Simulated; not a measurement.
# C3H10Si: molecular dynamics, part 2 of 2

The plan is to follow the molecule's vibrations and see whether its bonds hold. The start is relaxed first. Runs: 166 steps of 0.5 fs under a Langevin thermostat at 300 K; 166 steps of 0.25 fs at constant energy, with velocities drawn for 1500 K; 40 steps of 2 fs under a Langevin thermostat at 300 K. SMILES of the start: C[SiH](C)C.

RKS PBE-D4/6-31G. The steps go on from the part before.

## (8) The output, continued: dynamics from the last frame of an earlier run

The log, continued, shortened:

```text
md step    83: t =    20.75 fs  T =   837.2 K  F+E_penalty+E_count = -11140.49816385 eV  E_kin = 1.298656 eV  conserved = -11139.19950795 eV  (25 SCF iters)
[...]
md step   104: t =    26.00 fs  T =   941.0 K  F+E_penalty+E_count = -11140.65900816 eV  E_kin = 1.459533 eV  conserved = -11139.19947521 eV  (23 SCF iters)
[...]
md step   125: t =    31.25 fs  T =  1100.8 K  F+E_penalty+E_count = -11140.90735812 eV  E_kin = 1.707514 eV  conserved = -11139.19984407 eV  (24 SCF iters)
[...]
md step   146: t =    36.50 fs  T =   831.1 K  F+E_penalty+E_count = -11140.48864225 eV  E_kin = 1.289179 eV  conserved = -11139.19946328 eV  (24 SCF iters)
[...]
md step   165: t =    41.25 fs  T =   675.4 K  F+E_penalty+E_count = -11140.24691403 eV  E_kin = 1.047683 eV  conserved = -11139.19923098 eV  (25 SCF iters)
[...]
Atom 4 at    -0.197247     0.588690     2.305483 Å, force    -0.632067     1.036564     0.450312 eV/Å
Atom 5 at     1.950644     0.004931    -0.579859 Å, force     0.513706     1.113589    -4.054775 eV/Å
Atom 6 at     2.486173    -0.592337     0.049257 Å, force     2.010632    -1.345168     2.761339 eV/Å
Atom 7 at     2.072252    -0.647110    -1.514176 Å, force    -0.555434     0.743878     0.432111 eV/Å
Atom 8 at     2.496873     0.949178    -0.886115 Å, force    -0.576017    -0.602728     0.829949 eV/Å
Atom 9 at    -0.791844     1.577044    -0.656054 Å, force     2.884021     0.116117    -2.475814 eV/Å
Atom 10 at    -1.649276     1.692554    -0.048813 Å, force    -1.144816     0.601421     0.658386 eV/Å
Atom 11 at     0.070664     2.354463    -0.531495 Å, force    -2.002499    -0.348201    -0.462583 eV/Å
Atom 12 at    -1.026371     1.327798    -1.764397 Å, force     0.057280     1.211912     1.402490 eV/Å
Atom 13 at    -0.474349    -1.161915    -0.812731 Å, force     0.022480    -0.167268    -0.402379 eV/Å
Dipole moment:     0.228995     0.126269    -0.065663 e Å
```

It took 6.8 min on 1 thread of Arm Neoverse V2, shared host; peak memory 0.11 GiB.

## (9) Frames and traces

One step in 7; energies are changes from step 0:

```tsv
time (fs)	T (K)	potential energy change (meV/atom)	total energy change (meV/atom)
0.0	1500	0.0	0.00
1.8	1331	18.8	0.05
3.5	1054	49.6	0.10
5.2	954	60.6	0.07
7.0	911	65.3	0.05
8.8	788	78.9	0.06
10.5	626	96.9	0.07
12.2	557	104.5	0.10
14.0	756	82.5	0.05
15.8	919	64.4	0.01
17.5	811	76.4	0.07
19.2	759	82.2	0.09
21.0	851	72.0	0.06
22.8	907	65.7	0.06
24.5	920	64.3	0.07
26.2	945	61.5	0.06
28.0	976	58.1	0.07
29.8	1065	48.2	0.05
31.5	1093	45.1	0.04
33.2	984	57.2	0.07
35.0	897	66.9	0.07
36.8	818	75.6	0.06
38.5	716	86.9	0.07
40.2	660	93.2	0.08
41.5	685	90.3	0.08
```

time (fs), T (K) and a bar:
```
      0.0       1500 ##############################
      1.8       1331 ########################
      3.5       1054 ###############
      5.5        950 ############
      7.2        899 ##########
      9.0        765 ######
     10.8        605 #
     12.8        588 
     14.5        829 ########
     16.2        907 ##########
     18.0        776 ######
     19.8        780 ######
     21.8        885 ##########
     23.5        914 ###########
     25.2        929 ###########
     27.0        956 ############
     28.8       1006 ##############
     30.8       1104 #################
     32.5       1036 ###############
     34.2        928 ###########
     36.0        855 #########
     38.0        744 #####
     39.8        666 ###
     41.5        685 ###
```

## (10) Snapshots as a file

Extended XYZ, with forces in eV/Å:

```xyz
14
time_fs=6.0 T=941 dE=0.8672
Si    0.018   -0.064   -0.102    1.700    1.256   -0.671
C    -0.171   -0.355    1.779   -3.180    1.592   -0.765
H    -1.394   -0.203    1.770    2.638   -0.704    1.080
H     0.170   -1.330    2.052   -0.189   -1.246    0.237
H     0.324    0.350    2.467   -0.272    0.315   -0.314
C     1.961    0.040   -0.479    0.832   -1.956    0.312
H     2.696   -0.419    0.295   -1.352    1.220   -0.246
H     2.354   -0.542   -1.329   -0.714   -0.284   -0.658
H     2.206    1.046   -0.772    0.371    1.042    0.392
C    -0.783    1.716   -0.813   -0.430   -1.549    3.989
H    -1.770    1.798   -0.111    2.219    0.595   -1.486
H     0.024    2.506   -0.730   -1.246   -0.520   -0.103
H    -1.114    1.431   -1.772   -0.372    0.168   -1.833
H    -0.656   -1.226   -0.830   -0.004    0.073    0.067
14
time_fs=11.8 T=553 dE=1.4695
Si    0.001   -0.087   -0.058    3.426    1.677   -2.993
C    -0.216   -0.316    1.777    3.137   -3.185    0.202
H    -1.231   -0.294    1.605   -3.410   -0.300    1.755
H     0.246   -1.380    2.101   -1.490    1.877   -0.827
H     0.234    0.342    2.490   -0.070    1.162    0.262
C     2.033   -0.006   -0.493   -1.871    1.241   -3.708
H     2.728   -0.348    0.197    1.218   -0.513    2.353
H     2.390   -0.567   -1.442   -1.054    0.516    0.821
H     2.213    1.092   -0.775   -0.010   -1.086    0.627
C    -0.823    1.758   -0.809    3.384   -2.236   -1.753
H    -1.612    1.821   -0.157   -2.609    0.954    1.632
H    -0.060    2.608   -0.737   -0.997   -1.090   -0.133
H    -1.150    1.492   -1.872    0.396    0.647    1.183
H    -0.602   -1.244   -0.913   -0.049    0.337    0.578
14
time_fs=17.8 T=792 dE=1.0990
Si    0.022   -0.090   -0.046    2.587    2.226   -2.972
C    -0.222   -0.337    1.776   -3.345    3.696    0.307
H    -1.392   -0.443    1.723    1.555    0.324    1.065
H     0.142   -1.238    2.059    1.438   -3.322    1.191
H     0.122    0.487    2.526   -0.718   -1.170   -1.438
C     2.074   -0.035   -0.572   -0.655    0.259    3.559
H     2.825   -0.301    0.326   -1.659   -0.017   -1.807
H     2.280   -0.545   -1.480    0.331   -0.856   -0.981
H     2.229    1.028   -0.695    0.200    0.839   -0.390
C    -0.809    1.734   -0.816   -1.922   -2.286    2.160
H    -1.690    1.975   -0.082    0.866   -0.595   -1.371
H    -0.241    2.617   -0.760    1.783    1.216    0.226
H    -1.148    1.634   -1.856   -0.249   -0.355    0.073
H    -0.556   -1.215   -0.912   -0.212    0.040    0.377
14
time_fs=23.8 T=915 dE=0.9083
Si    0.074   -0.067   -0.069    0.758    1.712   -1.257
C    -0.283   -0.313    1.790   -2.474   -4.243   -0.258
H    -1.435   -0.543    1.999    1.796    0.622   -0.783
H     0.159   -1.365    2.124   -0.186    2.227   -0.298
H    -0.079    0.515    2.392    1.008    1.417    1.409
C     2.090   -0.053   -0.585   -2.546    1.262   -0.953
H     2.715   -0.282    0.247    0.767   -1.290    0.710
H     2.195   -0.602   -1.582    0.284    0.585    1.419
H     2.269    1.045   -0.671   -0.017   -0.266   -0.707
C    -0.819    1.662   -0.778    0.086    2.688    1.228
H    -1.718    2.048   -0.145    0.919   -1.211   -0.555
H    -0.211    2.699   -0.752   -0.180   -2.218    0.262
H    -1.178    1.729   -1.822    0.027   -0.922   -0.091
H    -0.545   -1.181   -0.851   -0.242   -0.362   -0.127
14
time_fs=29.8 T=1065 dE=0.6749
Si    0.134   -0.023   -0.108   -2.143    0.052    0.278
C    -0.390   -0.356    1.803    4.312    1.743   -0.111
H    -1.309   -0.574    2.193   -3.699   -0.602   -0.134
H     0.189   -1.254    2.175    0.343    1.000   -0.084
H    -0.156    0.636    2.376    0.384   -1.601   -0.545
C     2.043   -0.036   -0.604   -0.452    0.948    1.552
H     2.679   -0.450    0.228   -0.408    0.170   -0.666
H     2.159   -0.603   -1.522    0.164   -0.239   -0.390
H     2.315    1.040   -0.751    0.125   -0.587   -0.085
C    -0.818    1.643   -0.715    1.196   -1.192   -2.795
H    -1.686    1.964   -0.246   -2.025    0.114    2.043
H    -0.168    2.493   -0.700    1.124    0.917    0.260
H    -1.202    1.672   -1.803    0.847   -0.794    0.869
H    -0.568   -1.195   -0.805    0.231    0.070   -0.193
14
time_fs=35.5 T=877 dE=0.9675
Si    0.168    0.019   -0.143   -3.919   -1.578    1.473
C    -0.429   -0.367    1.815   -0.921    1.400    0.197
H    -1.521   -0.647    2.273    2.235    0.453   -1.931
H     0.300   -1.027    2.234    0.658   -1.328    0.457
H    -0.163    0.582    2.322   -0.249    0.273    0.163
C     1.977    0.000   -0.599    1.882   -1.994    1.030
H     2.632   -0.605    0.177   -1.024    1.539   -0.934
H     2.147   -0.625   -1.489   -0.403   -0.018   -0.350
H     2.385    0.971   -0.850    0.417    0.632    0.341
C    -0.800    1.611   -0.703   -0.550    0.362    2.399
H    -1.820    1.860   -0.116    2.515   -0.491   -0.741
H     0.007    2.378   -0.609   -0.922    0.417   -0.101
H    -1.118    1.498   -1.704   -0.196   -0.011   -1.808
H    -0.556   -1.201   -0.791    0.477    0.344   -0.194
14
time_fs=41.5 T=685 dE=1.2648
Si    0.159    0.045   -0.161   -2.755   -2.092    2.658
C    -0.468   -0.349    1.831    4.600   -0.151   -0.466
H    -1.478   -0.669    2.083   -0.068   -0.356   -0.298
H     0.457   -0.955    2.332   -2.354    0.238   -1.033
H    -0.197    0.589    2.305   -0.632    1.037    0.450
C     1.951    0.005   -0.580    0.514    1.114   -4.055
H     2.486   -0.592    0.049    2.011   -1.345    2.761
H     2.072   -0.647   -1.514   -0.555    0.744    0.432
H     2.497    0.949   -0.886   -0.576   -0.603    0.830
C    -0.792    1.577   -0.656    2.884    0.116   -2.476
H    -1.649    1.693   -0.049   -1.145    0.601    0.658
H     0.071    2.354   -0.531   -2.002   -0.348   -0.463
H    -1.026    1.328   -1.764    0.057    1.212    1.403
H    -0.474   -1.162   -0.813    0.022   -0.167   -0.402
```

Reading of run 2. The temperature starts at 1500 K and averages 899 K in the second half, where it ranges from 660 to 1104 K. The total energy strays from its start by at most 0.11 meV/atom, 0.1 % of the mean kinetic energy, so a step of 0.25 fs is short enough over this time. The bonding pattern survives the run.

## (11) Run 3

40 steps of 2 fs under a Langevin thermostat at 300 K, from the relaxed start.

input.yaml reads:

```yaml
crystal:
  periodic: [false, false, false]
  atoms:
    - { symbol: Si, position_ang: [0.025332, 0.015415, -0.032061] }
    - { symbol: C, position_ang: [-0.072527, -0.136149, 1.880998] }
    - { symbol: H, position_ang: [-1.121715, -0.197312, 2.216177] }
    - { symbol: H, position_ang: [0.45477, -1.040019, 2.230101] }
    - { symbol: H, position_ang: [0.392654, 0.741998, 2.361512] }
    - { symbol: C, position_ang: [1.858778, 0.07954, -0.603506] }
    - { symbol: H, position_ang: [2.397189, -0.832326, -0.294433] }
    - { symbol: H, position_ang: [1.923538, 0.163194, -1.701576] }
    - { symbol: H, position_ang: [2.371922, 0.950394, -0.160103] }
    - { symbol: C, position_ang: [-0.914916, 1.582497, -0.625659] }
    - { symbol: H, position_ang: [-1.978428, 1.533996, -0.336742] }
    - { symbol: H, position_ang: [-0.476094, 2.489938, -0.175842] }
    - { symbol: H, position_ang: [-0.859418, 1.680031, -1.723089] }
    - { symbol: H, position_ang: [-0.633985, -1.211296, -0.652578] }
basis:
  gaussian: { orbitals: "6-31G" }
hamiltonian:
  xc: pbe
  dispersion: d4
md:
  timestep: 2.0
  n_steps: 40
  ensemble: nvt_langevin
  temperature: 300.0
  initial_velocities: maxwell_boltzmann
  seed: 595122
  friction: 0.05
```

Launch:

```
$ dft run input.yaml --threads 1 --pin off --max-ram 2048MiB --backend cpu --events-out ev --progress --plain --runs-dir out
```

Output, shortened:

```text
Warning: RAYON_NUM_THREADS=1 ignored (pool sized by the plan → 1); use --threads N
[...]
Functional definition: PBE
[...]
899 factors; integrals over basis functions are off by at most 1.7e-4 eV
[...]
mean field -11141.74838176 eV, -409.4517008813 hartree, gradient 7.4e-6 eV, S^2 0.000000; 0 other end points of the search recorded, 0 dependent functions left out
[...]
reference -11141.74840847 eV, -409.4517018629 hartree; 21, 21 occupied and 39, 39 virtual orbitals, 899 factors
md step     0: t =     0.00 fs  T =   278.6 K  F+E_penalty+E_count = -11142.00181696 eV  E_kin = 0.504114 eV  (23 SCF iters)
[...]
md step    10: t =    20.00 fs  T =   179.4 K  F+E_penalty+E_count = -11141.62873001 eV  E_kin = 0.324688 eV  (22 SCF iters, 5 dispersion substeps)
[...]
md step    20: t =    40.00 fs  T =   215.1 K  F+E_penalty+E_count = -11141.63832901 eV  E_kin = 0.389274 eV  (23 SCF iters, 5 dispersion substeps)
[...]
Atom 4 at     0.906768     0.330175     2.458861 Å, force    -0.552999    -0.358890    -0.303305 eV/Å
Atom 5 at     1.767728     0.377255    -0.382817 Å, force    -0.415190     1.270754    -0.422734 eV/Å
Atom 6 at     2.306252    -0.534757    -0.173618 Å, force     0.672120    -0.417920    -0.082528 eV/Å
Atom 7 at     1.735799     0.649842    -1.472503 Å, force     0.754641    -0.150610     0.627109 eV/Å
Atom 8 at     2.138727     1.235523     0.260637 Å, force    -0.024051    -0.721025    -0.781227 eV/Å
Atom 9 at    -0.889122     1.774567    -0.774784 Å, force    -0.080008    -0.044982    -0.159709 eV/Å
Atom 10 at    -1.870901     2.075008    -0.276019 Å, force     1.121836    -0.059792    -0.450891 eV/Å
Atom 11 at    -0.080549     2.607900    -0.726453 Å, force    -1.383955    -0.995965    -0.063738 eV/Å
Atom 12 at    -1.134764     1.535681    -1.879440 Å, force     0.452666     0.325931     1.378376 eV/Å
Atom 13 at    -0.604502    -1.160831    -0.524022 Å, force    -0.004635     0.396357    -0.032294 eV/Å
Dipole moment:    -0.003507     0.105505     0.040715 e Å
```

Wall time 1.7 min (1 thread of Arm Neoverse V2, shared host); peak memory 0.12 GiB.

## (12) Frames and traces

One step in 2; energies are changes from step 0:

```tsv
time (fs)	T (K)	potential energy change (meV/atom)
0.0	279	0.0
4.0	187	21.9
8.0	164	28.4
12.0	166	16.8
16.0	233	20.2
20.0	179	26.6
24.0	229	25.5
28.0	202	17.8
32.0	203	21.1
36.0	221	27.8
40.0	215	26.0
44.0	213	32.2
48.0	230	30.3
52.0	198	23.9
56.0	256	26.8
60.0	301	32.0
64.0	232	41.2
68.0	310	36.3
72.0	224	38.6
76.0	237	34.8
80.0	284	39.6
```

time (fs), T (K) and a bar:
```
      0.0        279 ####################
      4.0        187 ######
      6.0        268 ##################
     10.0        181 #####
     14.0        151 
     18.0        211 #########
     20.0        179 ####
     24.0        229 ############
     28.0        202 ########
     32.0        203 ########
     34.0        214 ##########
     38.0        231 ############
     42.0        190 ######
     46.0        214 ##########
     48.0        230 ############
     52.0        198 #######
     56.0        256 ################
     60.0        301 #######################
     62.0        292 ######################
     66.0        344 ##############################
     70.0        273 ###################
     74.0        228 ############
     76.0        237 #############
     80.0        284 #####################
```

## (13) Frames from the trajectory

Extended XYZ, with forces in eV/Å:

```xyz
14
time_fs=12.0 T=166 dE=0.2356
Si    0.028    0.046   -0.015    0.344   -0.117    0.254
C    -0.117   -0.177    1.918    0.732   -0.541   -0.132
H    -1.168   -0.179    2.181   -0.683    0.244    0.210
H     0.280   -1.151    2.318   -0.010    0.491   -0.577
H     0.409    0.625    2.462   -0.098    0.106   -0.026
C     1.871    0.114   -0.604    1.260   -1.251    2.300
H     2.482   -0.822   -0.237   -1.143    1.300   -0.610
H     2.002    0.188   -1.654   -0.093   -0.059   -1.591
H     2.434    0.973   -0.174   -0.386   -0.052    0.087
C    -0.935    1.572   -0.698    0.787    0.557   -0.193
H    -1.970    1.534   -0.372   -0.554    0.097    0.279
H    -0.494    2.585   -0.442   -0.320   -0.929   -0.144
H    -0.947    1.458   -1.802    0.067    0.179    0.134
H    -0.670   -1.152   -0.655    0.097   -0.027    0.010
14
time_fs=22.0 T=219 dE=0.3128
Si    0.044    0.061    0.025   -0.322   -0.457   -0.786
C    -0.095   -0.181    1.930    0.123    1.035   -0.249
H    -1.116   -0.003    2.237   -1.017   -0.417    0.051
H     0.234   -1.175    2.212    0.152   -0.431    0.273
H     0.414    0.598    2.530    0.598   -0.183   -0.300
C     1.848    0.146   -0.567   -0.006    0.330    2.756
H     2.365   -0.734   -0.128    0.184    0.310   -0.293
H     1.948    0.192   -1.607    0.169   -0.071   -1.991
H     2.241    1.083   -0.119    0.395   -0.279   -0.153
C    -0.931    1.544   -0.700   -0.001    0.565    0.260
H    -1.949    1.607   -0.331   -0.782   -0.390    0.301
H    -0.529    2.532   -0.389    0.390   -0.227   -0.389
H    -1.019    1.459   -1.798    0.333    0.132    0.087
H    -0.469   -1.174   -0.748   -0.215    0.082    0.433
14
time_fs=34.0 T=214 dE=0.2685
Si    0.029    0.069    0.026   -0.377   -0.688    0.169
C    -0.106   -0.173    1.946    0.190   -0.405   -0.233
H    -1.157   -0.063    2.243   -0.082    0.396    0.277
H     0.146   -1.224    2.209    0.149    0.214   -0.208
H     0.587    0.485    2.506   -0.405    0.039   -0.044
C     1.843    0.264   -0.503    1.453   -1.025    0.838
H     2.478   -0.632   -0.172   -0.854    0.689   -0.369
H     1.901    0.302   -1.581    0.066   -0.004   -0.875
H     2.428    1.122   -0.121   -0.498    0.221    0.132
C    -0.981    1.547   -0.697    1.302   -0.018    0.044
H    -2.018    1.580   -0.340    0.082    0.356    0.144
H    -0.303    2.390   -0.379   -1.108    0.057   -0.185
H    -0.963    1.511   -1.807   -0.061   -0.032    0.279
H    -0.506   -1.246   -0.581    0.143    0.200    0.032
14
time_fs=46.0 T=214 dE=0.4259
Si   -0.028    0.065    0.027    0.618    0.621    1.051
C    -0.140   -0.142    1.960    0.634   -0.321    0.782
H    -1.098    0.052    2.484   -0.150   -0.134   -0.599
H     0.140   -1.216    2.161   -0.220    0.579   -0.034
H     0.589    0.471    2.547   -0.028   -0.110   -0.544
C     1.893    0.337   -0.482   -0.820   -1.997    0.155
H     2.452   -0.644   -0.245   -0.400    1.503   -0.070
H     1.898    0.443   -1.569    0.119    0.046   -0.498
H     2.335    1.245   -0.057    0.044   -0.132    0.396
C    -0.990    1.537   -0.719   -0.393    1.688    0.205
H    -2.031    1.779   -0.308    0.931   -0.813   -0.572
H    -0.436    2.518   -0.511   -0.226   -1.021   -0.317
H    -1.005    1.388   -1.828   -0.286    0.249    0.460
H    -0.660   -1.227   -0.437    0.176   -0.159   -0.415
14
time_fs=58.0 T=292 dE=0.4496
Si   -0.055    0.115    0.060    1.447    0.147    0.011
C    -0.118   -0.101    2.028   -0.573    0.528   -0.677
H    -1.098    0.234    2.464    0.431   -0.361   -0.352
H     0.010   -1.198    2.185    0.194    0.574    0.361
H     0.658    0.550    2.489   -0.031   -0.616   -0.045
C     1.863    0.360   -0.468   -0.472   -1.017   -0.065
H     2.513   -0.506   -0.147   -0.518    0.431   -0.539
H     2.010    0.622   -1.563   -0.189   -0.344    1.073
H     2.171    1.183    0.171    0.327    0.737    0.098
C    -0.943    1.576   -0.772   -1.198    0.861   -0.283
H    -1.960    1.701   -0.290    0.677    0.188   -0.192
H    -0.360    2.558   -0.657   -0.767   -1.141   -0.454
H    -1.214    1.302   -1.858    0.806    0.573    1.172
H    -0.668   -1.093   -0.565   -0.134   -0.560   -0.108
14
time_fs=68.0 T=310 dE=0.5089
Si   -0.021    0.144    0.069   -1.156   -0.066    0.342
C    -0.061   -0.099    2.041   -0.911    0.780    0.744
H    -1.046    0.330    2.452    0.945   -0.420   -0.508
H    -0.091   -1.187    2.320    0.261    0.552   -0.297
H     0.751    0.431    2.648   -0.606   -0.602   -0.922
C     1.758    0.366   -0.425    1.117   -0.350   -0.342
H     2.371   -0.532   -0.193   -0.004    0.305   -0.151
H     1.985    0.736   -1.445   -0.326   -0.394    0.083
H     2.061    1.175    0.239    0.529    0.354    0.419
C    -0.917    1.672   -0.775    0.146    0.534   -0.284
H    -1.893    1.917   -0.256    0.631   -0.171   -0.752
H    -0.264    2.625   -0.791   -0.764   -1.232    0.151
H    -1.059    1.344   -1.874   -0.145    0.535    1.398
H    -0.757   -1.084   -0.513    0.282    0.175    0.119
14
time_fs=80.0 T=284 dE=0.5541
Si   -0.053    0.160    0.063   -0.503    0.040    0.421
C    -0.027   -0.121    2.023    0.372    0.149   -0.736
H    -0.889    0.397    2.450   -0.299   -0.218    0.476
H    -0.043   -1.232    2.191   -0.110    0.785    0.130
H     0.907    0.330    2.459   -0.553   -0.359   -0.303
C     1.768    0.377   -0.383   -0.415    1.271   -0.423
H     2.306   -0.535   -0.174    0.672   -0.418   -0.083
H     1.736    0.650   -1.472    0.755   -0.151    0.627
H     2.139    1.236    0.261   -0.024   -0.721   -0.781
C    -0.889    1.775   -0.775   -0.080   -0.045   -0.160
H    -1.871    2.075   -0.276    1.122   -0.060   -0.451
H    -0.081    2.608   -0.727   -1.384   -0.996   -0.064
H    -1.135    1.536   -1.879    0.453    0.326    1.378
H    -0.605   -1.161   -0.524   -0.005    0.396   -0.032
```

Reading of run 3. Against a set 300 K the second half averages 249 K with a spread of 40 K. A step of 2 fs is long for atoms as light as 1 u, and this run prints no conserved energy by which to check it. The bonds all hold.

## (14) Outcome

What follows sums up all 2 parts.

| quantity | value |
| --- | --- |
| relaxation of the start | 7 moves, 0.245 eV lower |
| run 1: length | 166 steps of 0.5 fs |
| run 1: temperature, first and last step | 279 and 115 K |
| run 1: temperature, second half | mean 154 K, from 104 to 210 K |
| run 1: potential energy, second half | +23 meV/atom from this run's first step |
| run 1: bonds formed or broken | 0 |
| run 2: length | 166 steps of 0.25 fs |
| run 2: temperature, first and last step | 1500 and 685 K |
| run 2: temperature, second half | mean 899 K, from 660 to 1104 K |
| run 2: potential energy, second half | +67 meV/atom from this run's first step |
| run 2: largest change of the total energy | 0.11 meV/atom |
| run 2: bonds formed or broken | 0 |
| run 3: length | 40 steps of 2 fs |
| run 3: temperature, first and last step | 279 and 284 K |
| run 3: temperature, second half | mean 249 K, from 190 to 344 K |
| run 3: potential energy, second half | +33 meV/atom from this run's first step |
| run 3: bonds formed or broken | 0 |

**Reading.** Mean temperatures of the second halves: 154 K, 899 K, 249 K. No bond formed or broke in any run. 80 fs on 14 atoms is far too short and small for converged averages. The nuclei move classically, without zero-point motion, which matters most for hydrogen. In so small a basis the energies are only a sketch.
